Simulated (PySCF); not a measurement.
# Solver options tried on H2O3Sn, part 4 of 4

PySCF 2.14.0; each run moves one setting of the base script, with the edits that it forces. Earlier steps stand in the parts before.

## Step 6: Damping 0.5

Edit 4 changes damping: none → 0.5.

The input, input.py:

```python
from pyscf import gto, scf, mcscf

mol = gto.M(
    atom='Sn 0.0766 -0.0006 -0.0488; O 1.4353 0.0386 -1.286; O 0.0569 -0.2588 1.8939; O -1.8706 0.2135 -0.2949; H -0.8571 -0.216 2.2096; H -2.1057 0.3593 -1.2206',
    basis='crenbl',
    ecp={'Sn': 'crenbl', 'O': 'crenbl'},
    charge=0,
    spin=0,
    symmetry=True,
    verbose=4,
)
mf = scf.RHF(mol)
mf.damp = 0.5
mf.diis_start_cycle = 8
mf.kernel()
mc = mcscf.CASCI(mf, 6, 4)
mc.kernel()
mc.analyze()
mf.dip_moment()
print('orbital energies (hartree):', mf.mo_energy[..., max(0, mol.nelec[1]-3):mol.nelec[0]+3].round(4))
```

Launch:

```bash
> OMP_NUM_THREADS=1 python input.py
```

The program printed:

```text
[lines on the frontier levels of each cycle are left out]
[... 33 set-up lines left out, the same as in an earlier log ...]
damping factor = 0.5
[... 12 set-up lines left out, the same as in an earlier log ...]
init E= -99.6662912917347
cycle= 1 E= -115.94473285264  delta_E= -16.3  |g|= 1.43  |ddm|= 8.27
cycle= 2 E= -116.194435070873  delta_E= -0.25  |g|= 0.543  |ddm|= 0.925
cycle= 3 E= -116.227453723211  delta_E= -0.033  |g|= 0.225  |ddm|= 0.508
cycle= 4 E= -116.233573914222  delta_E= -0.00612  |g|= 0.109  |ddm|= 0.173
cycle= 5 E= -116.235214257571  delta_E= -0.00164  |g|= 0.0586  |ddm|= 0.0793
cycle= 6 E= -116.235799683895  delta_E= -0.000585  |g|= 0.0337  |ddm|= 0.0444
cycle= 7 E= -116.236048862489  delta_E= -0.000249  |g|= 0.0206  |ddm|= 0.0295
cycle= 8 E= -116.236246906207  delta_E= -0.000198  |g|= 0.00746  |ddm|= 0.0428
cycle= 9 E= -116.236296142537  delta_E= -4.92e-05  |g|= 0.00424  |ddm|= 0.0243
cycle= 10 E= -116.236324517662  delta_E= -2.84e-05  |g|= 0.0015  |ddm|= 0.0283
cycle= 11 E= -116.236328615301  delta_E= -4.1e-06  |g|= 0.000657  |ddm|= 0.0125
cycle= 12 E= -116.236329296985  delta_E= -6.82e-07  |g|= 0.000284  |ddm|= 0.00523
cycle= 13 E= -116.236329353297  delta_E= -5.63e-08  |g|= 0.00016  |ddm|= 0.00109
cycle= 14 E= -116.236329379668  delta_E= -2.64e-08  |g|= 4.02e-05  |ddm|= 0.000727
cycle= 15 E= -116.236329380927  delta_E= -1.26e-09  |g|= 2.05e-05  |ddm|= 0.000118
cycle= 16 E= -116.236329381254  delta_E= -3.27e-10  |g|= 7.34e-06  |ddm|= 4.83e-05
Extra cycle  E= -116.23632938131  delta_E= -5.58e-11  |g|= 4.91e-06  |ddm|= 1.74e-05
converged SCF energy = -116.23632938131

******** <class 'pyscf.mcscf.casci.CASCI'> ********
CAS (2e+2e, 6o), ncore = 15, nvir = 67
natorb = False
canonicalization = True
sorting_mo_energy = False
******** <class 'pyscf.fci.direct_spin1.FCISolver'> ********
max. cycles = 200
conv_tol = 1e-08
davidson only = False
linear dependence = 1e-12
level shift = 0.001
max iter space = 12
nroots = 1
pspace_size = 400
spin = None
Density matrix diagonal elements [1.99064803e+00 1.98606386e+00 4.31103536e-03 1.32667947e-02
 5.19063077e-03 5.19644903e-04]
CASCI converged
CASCI E = -116.243945585061  E(CI) = -5.21365466132737  S^2 = 0.0000000
Natural occ [1.99120628e+00 1.98758824e+00 1.17424135e-02 8.38354705e-03
 1.07223776e-03 7.27687650e-06]
Natural orbital (expansion on meta-Lowdin AOs) in CAS space
               #1        #2        #3        #4        #5
0 Sn 5s          0.07049  -0.00017   0.00004  -0.39554   0.50594
0 Sn 6s         -0.00629  -0.00015   0.00003  -0.06570   0.07972
0 Sn 7s         -0.01969   0.00017  -0.00003   0.15133  -0.21675
0 Sn 5px         0.00446   0.00059   0.00509  -0.03553  -0.03839
0 Sn 5py        -0.00108   0.00608   0.05475   0.00953   0.00765
0 Sn 5pz         0.00495   0.00081   0.00733  -0.04647  -0.03046
0 Sn 6px        -0.01994   0.00564   0.00511  -0.00419   0.14155
0 Sn 6py         0.00009   0.06208   0.05468  -0.01587  -0.01210
0 Sn 6pz         0.01326   0.00829   0.00732   0.12144  -0.00797
0 Sn 7px         0.03619   0.01737   0.08603  -0.24935  -0.41882
0 Sn 7py        -0.01249   0.19195   0.92385   0.08046   0.06745
0 Sn 7pz         0.06814   0.02565   0.12367  -0.42767  -0.21286
0 Sn 4dxy       -0.00861   0.05442  -0.00773  -0.00522   0.01426
0 Sn 4dyz        0.07449   0.01267  -0.00179  -0.00127  -0.05404
0 Sn 4dz^2      -0.02290  -0.00282   0.00073  -0.02909   0.05165
0 Sn 4dxz       -0.04879  -0.00367   0.00098   0.06001  -0.04674
0 Sn 4dx2-y2     0.00395  -0.01139   0.00377  -0.00102   0.00080
0 Sn 5dxy        0.00763  -0.04344   0.00678   0.00857  -0.01054
0 Sn 5dyz       -0.06934  -0.01003   0.00156  -0.02851   0.02970
0 Sn 5dz^2       0.02955   0.00220  -0.00043   0.03996  -0.05268
0 Sn 5dxz        0.04273   0.00287  -0.00057  -0.04115   0.06216
0 Sn 5dx2-y2     0.01165  -0.05801   0.02069  -0.01973  -0.00431
0 Sn 6dxy        0.00801  -0.04542   0.00907  -0.00082  -0.02088
0 Sn 6dyz       -0.06351  -0.01085   0.00213   0.06035   0.10097
0 Sn 6dz^2       0.01212   0.00237  -0.00175   0.00338  -0.05663
0 Sn 6dxz        0.04121   0.00307  -0.00239  -0.09892   0.01785
0 Sn 6dx2-y2    -0.00056   0.00645  -0.00222   0.00699   0.00560
0 Sn 7dxy       -0.00376   0.02278  -0.00238   0.00278   0.01080
0 Sn 7dyz        0.03146   0.00547  -0.00057  -0.04384  -0.06241
0 Sn 7dz^2      -0.00640  -0.00125   0.00063  -0.00785   0.04149
0 Sn 7dxz       -0.02150  -0.00158   0.00085   0.05985  -0.00037
0 Sn 7dx2-y2    -0.00164   0.00996  -0.00526   0.00410   0.00038
1 O 2s          -0.04216  -0.00008   0.00001   0.05412  -0.07165
1 O 3s           0.00769   0.00003  -0.00001  -0.02061   0.03170
1 O 4s          -0.00147   0.00008  -0.00001  -0.05264   0.07069
1 O 5s          -0.01069  -0.00006   0.00001   0.06070  -0.08127
1 O 2px          0.73250   0.08704  -0.02150   0.30044  -0.22358
1 O 2py         -0.14233   0.93805  -0.23148  -0.01212  -0.02086
1 O 2pz          0.55008   0.12536  -0.03094  -0.11694   0.31030
1 O 3px          0.05038   0.00693   0.00785  -0.02939  -0.08043
1 O 3py         -0.00926   0.07690   0.08397   0.01428   0.01053
1 O 3pz          0.02962   0.01001   0.01129  -0.08490  -0.02407
1 O 4px          0.02222   0.00276  -0.00048   0.02409  -0.02669
1 O 4py         -0.00403   0.03032  -0.00523   0.00032  -0.00113
1 O 4pz          0.01367   0.00400  -0.00069  -0.01886   0.02672
1 O 5px          0.01325   0.00211   0.00607  -0.04285  -0.02630
1 O 5py         -0.00243   0.02375   0.06507   0.00906   0.00806
1 O 5pz          0.00684   0.00304   0.00873  -0.03735  -0.04256
2 O 2s          -0.00924   0.00002  -0.00001  -0.00281  -0.11523
2 O 3s          -0.01477   0.00000  -0.00000   0.04176   0.03340
2 O 4s          -0.00966   0.00002  -0.00000   0.06423   0.05820
2 O 5s          -0.00127  -0.00002   0.00000  -0.04697  -0.08744
2 O 2px          0.03078  -0.01284  -0.01002  -0.04710  -0.02764
2 O 2py         -0.01629  -0.13436  -0.10841  -0.01490   0.02820
2 O 2pz          0.10042  -0.01798  -0.01451   0.14401  -0.19143
2 O 3px          0.00558   0.00035   0.00876  -0.07955  -0.07868
2 O 3py          0.00141   0.00871   0.09334  -0.00092   0.00655
2 O 3pz         -0.01427   0.00123   0.01248   0.06213   0.00577
2 O 4px          0.00104  -0.00042   0.00011  -0.02543  -0.01100
2 O 4py          0.00016  -0.00329   0.00103  -0.00142   0.00305
2 O 4pz         -0.00189  -0.00042   0.00014   0.02828  -0.01510
2 O 5px          0.00328   0.00069   0.00603  -0.02813  -0.04241
2 O 5py          0.00072   0.00962   0.06450   0.00053   0.00102
2 O 5pz         -0.00759   0.00131   0.00863   0.01559   0.02189
3 O 2s           0.00289   0.00061  -0.00012   0.14782  -0.00694
3 O 3s          -0.00296   0.00046  -0.00007   0.02131  -0.03704
[... 257 lines left out ...]
pop of  1 O 4py           0.00202
pop of  1 O 4pz           0.00282
pop of  1 O 5px           0.00183
pop of  1 O 5py           0.00194
pop of  1 O 5pz           0.00178
pop of  2 O 2s            1.71556
pop of  2 O 3s            0.01527
pop of  2 O 4s            0.00691
pop of  2 O 5s            0.04902
pop of  2 O 2px           1.57788
pop of  2 O 2py           1.95542
pop of  2 O 2pz           1.72693
pop of  2 O 3px           0.00786
pop of  2 O 3py           0.01221
pop of  2 O 3pz           0.01740
pop of  2 O 4px           0.00089
pop of  2 O 4py           0.00202
pop of  2 O 4pz           0.00387
pop of  2 O 5px           0.00184
pop of  2 O 5py           0.00164
pop of  2 O 5pz           0.00127
pop of  3 O 2s            1.71327
pop of  3 O 3s            0.01371
pop of  3 O 4s            0.00672
pop of  3 O 5s            0.04900
pop of  3 O 2px           1.77131
pop of  3 O 2py           1.94964
pop of  3 O 2pz           1.55996
pop of  3 O 3px           0.01815
pop of  3 O 3py           0.01012
pop of  3 O 3pz           0.00890
pop of  3 O 4px           0.00399
pop of  3 O 4py           0.00202
pop of  3 O 4pz           0.00097
pop of  3 O 5px           0.00138
pop of  3 O 5py           0.00093
pop of  3 O 5pz           0.00207
pop of  4 H 1s            0.64386
pop of  4 H 2s            0.01382
pop of  4 H 3s            0.00621
pop of  4 H 4s            0.00073
pop of  5 H 1s            0.65117
pop of  5 H 2s            0.01414
pop of  5 H 3s            0.00615
pop of  5 H 4s            0.00086
 ** Mulliken atomic charges  **
charge of    0Sn =      2.76126
charge of    1O =     -1.21619
charge of    2O =     -1.09599
charge of    3O =     -1.11215
charge of    4H =      0.33538
charge of    5H =      0.32769
Mulliken spin population analysis on meta-Lowdin AOs:
 ** Mulliken pop on meta-lowdin orthogonal AOs  **
 ** Mulliken pop  **
pop of  0 Sn 5s          -0.00000
pop of  0 Sn 6s          -0.00000
pop of  0 Sn 7s          -0.00000
pop of  0 Sn 5px         -0.00000
pop of  0 Sn 5py          0.00000
pop of  0 Sn 5pz         -0.00000
pop of  0 Sn 6px          0.00000
pop of  0 Sn 6py          0.00000
pop of  0 Sn 6pz          0.00000
pop of  0 Sn 7px         -0.00000
pop of  0 Sn 7py          0.00000
pop of  0 Sn 7pz         -0.00000
pop of  0 Sn 4dxy         0.00000
pop of  0 Sn 4dyz         0.00000
pop of  0 Sn 4dz^2       -0.00000
pop of  0 Sn 4dxz        -0.00000
pop of  0 Sn 4dx2-y2     -0.00000
pop of  0 Sn 5dxy        -0.00000
pop of  0 Sn 5dyz         0.00000
pop of  0 Sn 5dz^2       -0.00000
pop of  0 Sn 5dxz        -0.00000
pop of  0 Sn 5dx2-y2     -0.00000
pop of  0 Sn 6dxy         0.00000
pop of  0 Sn 6dyz         0.00000
pop of  0 Sn 6dz^2        0.00000
pop of  0 Sn 6dxz        -0.00000
pop of  0 Sn 6dx2-y2     -0.00000
pop of  0 Sn 7dxy         0.00000
pop of  0 Sn 7dyz        -0.00000
pop of  0 Sn 7dz^2        0.00000
pop of  0 Sn 7dxz        -0.00000
pop of  0 Sn 7dx2-y2     -0.00000
pop of  1 O 2s           -0.00000
pop of  1 O 3s           -0.00000
pop of  1 O 4s           -0.00000
pop of  1 O 5s            0.00000
pop of  1 O 2px           0.00000
pop of  1 O 2py          -0.00000
pop of  1 O 2pz          -0.00000
pop of  1 O 3px           0.00000
pop of  1 O 3py           0.00000
pop of  1 O 3pz          -0.00000
pop of  1 O 4px           0.00000
pop of  1 O 4py           0.00000
pop of  1 O 4pz           0.00000
pop of  1 O 5px          -0.00000
pop of  1 O 5py           0.00000
pop of  1 O 5pz           0.00000
pop of  2 O 2s           -0.00000
pop of  2 O 3s           -0.00000
pop of  2 O 4s           -0.00000
pop of  2 O 5s           -0.00000
pop of  2 O 2px          -0.00000
pop of  2 O 2py           0.00000
pop of  2 O 2pz           0.00000
pop of  2 O 3px          -0.00000
pop of  2 O 3py           0.00000
pop of  2 O 3pz          -0.00000
pop of  2 O 4px           0.00000
pop of  2 O 4py          -0.00000
pop of  2 O 4pz          -0.00000
pop of  2 O 5px           0.00000
pop of  2 O 5py           0.00000
pop of  2 O 5pz           0.00000
pop of  3 O 2s           -0.00000
pop of  3 O 3s            0.00000
pop of  3 O 4s           -0.00000
pop of  3 O 5s           -0.00000
pop of  3 O 2px          -0.00000
pop of  3 O 2py           0.00000
pop of  3 O 2pz          -0.00000
pop of  3 O 3px          -0.00000
pop of  3 O 3py          -0.00000
pop of  3 O 3pz           0.00000
pop of  3 O 4px          -0.00000
pop of  3 O 4py          -0.00000
pop of  3 O 4pz           0.00000
pop of  3 O 5px          -0.00000
pop of  3 O 5py           0.00000
pop of  3 O 5pz          -0.00000
pop of  4 H 1s            0.00000
pop of  4 H 2s            0.00000
pop of  4 H 3s           -0.00000
pop of  4 H 4s            0.00000
pop of  5 H 1s           -0.00000
pop of  5 H 2s           -0.00000
pop of  5 H 3s           -0.00000
pop of  5 H 4s           -0.00000
 ** Mulliken atomic charges  **
charge of    0Sn =     14.00000
charge of    1O =      6.00000
charge of    2O =      6.00000
charge of    3O =      6.00000
charge of    4H =      1.00000
charge of    5H =      1.00000
spop of 0 Sn 5s        -0.00000
spop of 0 Sn 6s        -0.00000
spop of 0 Sn 7s        -0.00000
spop of 0 Sn 5px       -0.00000
spop of 0 Sn 5py        0.00000
spop of 0 Sn 5pz       -0.00000
spop of 0 Sn 6px        0.00000
spop of 0 Sn 6py        0.00000
spop of 0 Sn 6pz        0.00000
spop of 0 Sn 7px       -0.00000
spop of 0 Sn 7py        0.00000
spop of 0 Sn 7pz       -0.00000
spop of 0 Sn 4dxy       0.00000
spop of 0 Sn 4dyz       0.00000
spop of 0 Sn 4dz^2     -0.00000
spop of 0 Sn 4dxz      -0.00000
spop of 0 Sn 4dx2-y2   -0.00000
spop of 0 Sn 5dxy      -0.00000
spop of 0 Sn 5dyz       0.00000
spop of 0 Sn 5dz^2     -0.00000
spop of 0 Sn 5dxz      -0.00000
spop of 0 Sn 5dx2-y2   -0.00000
spop of 0 Sn 6dxy       0.00000
spop of 0 Sn 6dyz       0.00000
spop of 0 Sn 6dz^2      0.00000
spop of 0 Sn 6dxz      -0.00000
spop of 0 Sn 6dx2-y2   -0.00000
spop of 0 Sn 7dxy       0.00000
spop of 0 Sn 7dyz      -0.00000
spop of 0 Sn 7dz^2      0.00000
spop of 0 Sn 7dxz      -0.00000
spop of 0 Sn 7dx2-y2   -0.00000
spop of 1 O 2s         -0.00000
spop of 1 O 3s         -0.00000
spop of 1 O 4s         -0.00000
spop of 1 O 5s          0.00000
spop of 1 O 2px         0.00000
spop of 1 O 2py        -0.00000
spop of 1 O 2pz        -0.00000
spop of 1 O 3px         0.00000
spop of 1 O 3py         0.00000
spop of 1 O 3pz        -0.00000
spop of 1 O 4px         0.00000
spop of 1 O 4py         0.00000
spop of 1 O 4pz         0.00000
spop of 1 O 5px        -0.00000
spop of 1 O 5py         0.00000
spop of 1 O 5pz         0.00000
spop of 2 O 2s         -0.00000
spop of 2 O 3s         -0.00000
spop of 2 O 4s         -0.00000
spop of 2 O 5s         -0.00000
spop of 2 O 2px        -0.00000
spop of 2 O 2py         0.00000
spop of 2 O 2pz         0.00000
spop of 2 O 3px        -0.00000
spop of 2 O 3py         0.00000
spop of 2 O 3pz        -0.00000
spop of 2 O 4px         0.00000
spop of 2 O 4py        -0.00000
spop of 2 O 4pz        -0.00000
spop of 2 O 5px         0.00000
spop of 2 O 5py         0.00000
spop of 2 O 5pz         0.00000
spop of 3 O 2s         -0.00000
spop of 3 O 3s          0.00000
spop of 3 O 4s         -0.00000
spop of 3 O 5s         -0.00000
spop of 3 O 2px        -0.00000
spop of 3 O 2py         0.00000
spop of 3 O 2pz        -0.00000
spop of 3 O 3px        -0.00000
spop of 3 O 3py        -0.00000
spop of 3 O 3pz         0.00000
spop of 3 O 4px        -0.00000
spop of 3 O 4py        -0.00000
spop of 3 O 4pz         0.00000
spop of 3 O 5px        -0.00000
spop of 3 O 5py         0.00000
spop of 3 O 5pz        -0.00000
spop of 4 H 1s          0.00000
spop of 4 H 2s          0.00000
spop of 4 H 3s         -0.00000
spop of 4 H 4s          0.00000
spop of 5 H 1s         -0.00000
spop of 5 H 2s         -0.00000
spop of 5 H 3s         -0.00000
spop of 5 H 4s         -0.00000
Mulliken atomic spins:
spin of  0Sn =      0.00000
spin of  1O =      0.00000
spin of  2O =      0.00000
spin of  3O =      0.00000
spin of  4H =      0.00000
spin of  5H =      0.00000
Dipole moment(X, Y, Z, Debye): -3.73095,  0.30234,  0.33498
orbital energies (hartree): [-0.4634 -0.4489 -0.4468  0.0304  0.0397  0.1136]
```

Wall time 3.5 s (1 thread of Arm Neoverse N1, shared host).

Outcome: E(SCF) = -116.236329 Eh (no change), 16 cycles, E(CAS) − E(SCF) = -0.00762 Eh, μ = 3.76 D (of the SCF density).

The script also starts DIIS later, which adds to the count of cycles.

Natural occupations of the active orbitals: 1.99, 1.99, 0.01, 0.01, 0.00, 0.00. All lie within 0.1 of a whole number.

## Step 7: Comparison

This closing draws on all 4 parts.

```
                         run  E(SCF) (hartree)  from base (eV)  cycles  gap (eV)  SCF dipole (D)                after the SCF
                        base       -116.236329               0      12     12.99            3.76  CASCI correlation -0.207 eV
smearing width 0.005 hartree       -116.236329          0.0000      12       n/a            3.76                          n/a
           initial guess sap       -116.236329          0.0000      19     12.99            3.76  CASCI correlation -0.207 eV
                 damping 0.8       -116.236329          0.0000      17     12.99            3.76  CASCI correlation -0.207 eV
                 damping 0.5       -116.236329          0.0000      16     12.99            3.76  CASCI correlation -0.207 eV
```

Wall time on 1 thread of Arm Neoverse N1, shared host, start-up included: base 3.3 s; smearing width 0.005 hartree 2.1 s; initial guess sap 3.9 s; damping 0.8 3.5 s; damping 0.5 3.5 s.

Distance from each run's final energy (log10 hartree) by cycle:

```
                         run  cycle 1  cycle 2  cycle 3  cycle 5  cycle 8  cycle 12
                        base     -0.5     -1.1     -1.9     -3.7     -5.9      -9.8
smearing width 0.005 hartree     -0.5     -1.1     -1.9     -3.7     -5.9      -9.8
           initial guess sap      2.0      2.0      1.9      0.6     -0.9      -3.5
                 damping 0.8     -0.5     -0.8     -1.1     -1.5     -2.9      -5.1
                 damping 0.5     -0.5     -1.4     -2.1     -3.0     -4.1      -7.1
```

In words: No change of the SCF energy comes from smearing width 0.005 hartree or initial guess sap or damping 0.8 or damping 0.5. The base needs 12 cycles and the run with initial guess sap needs 19.
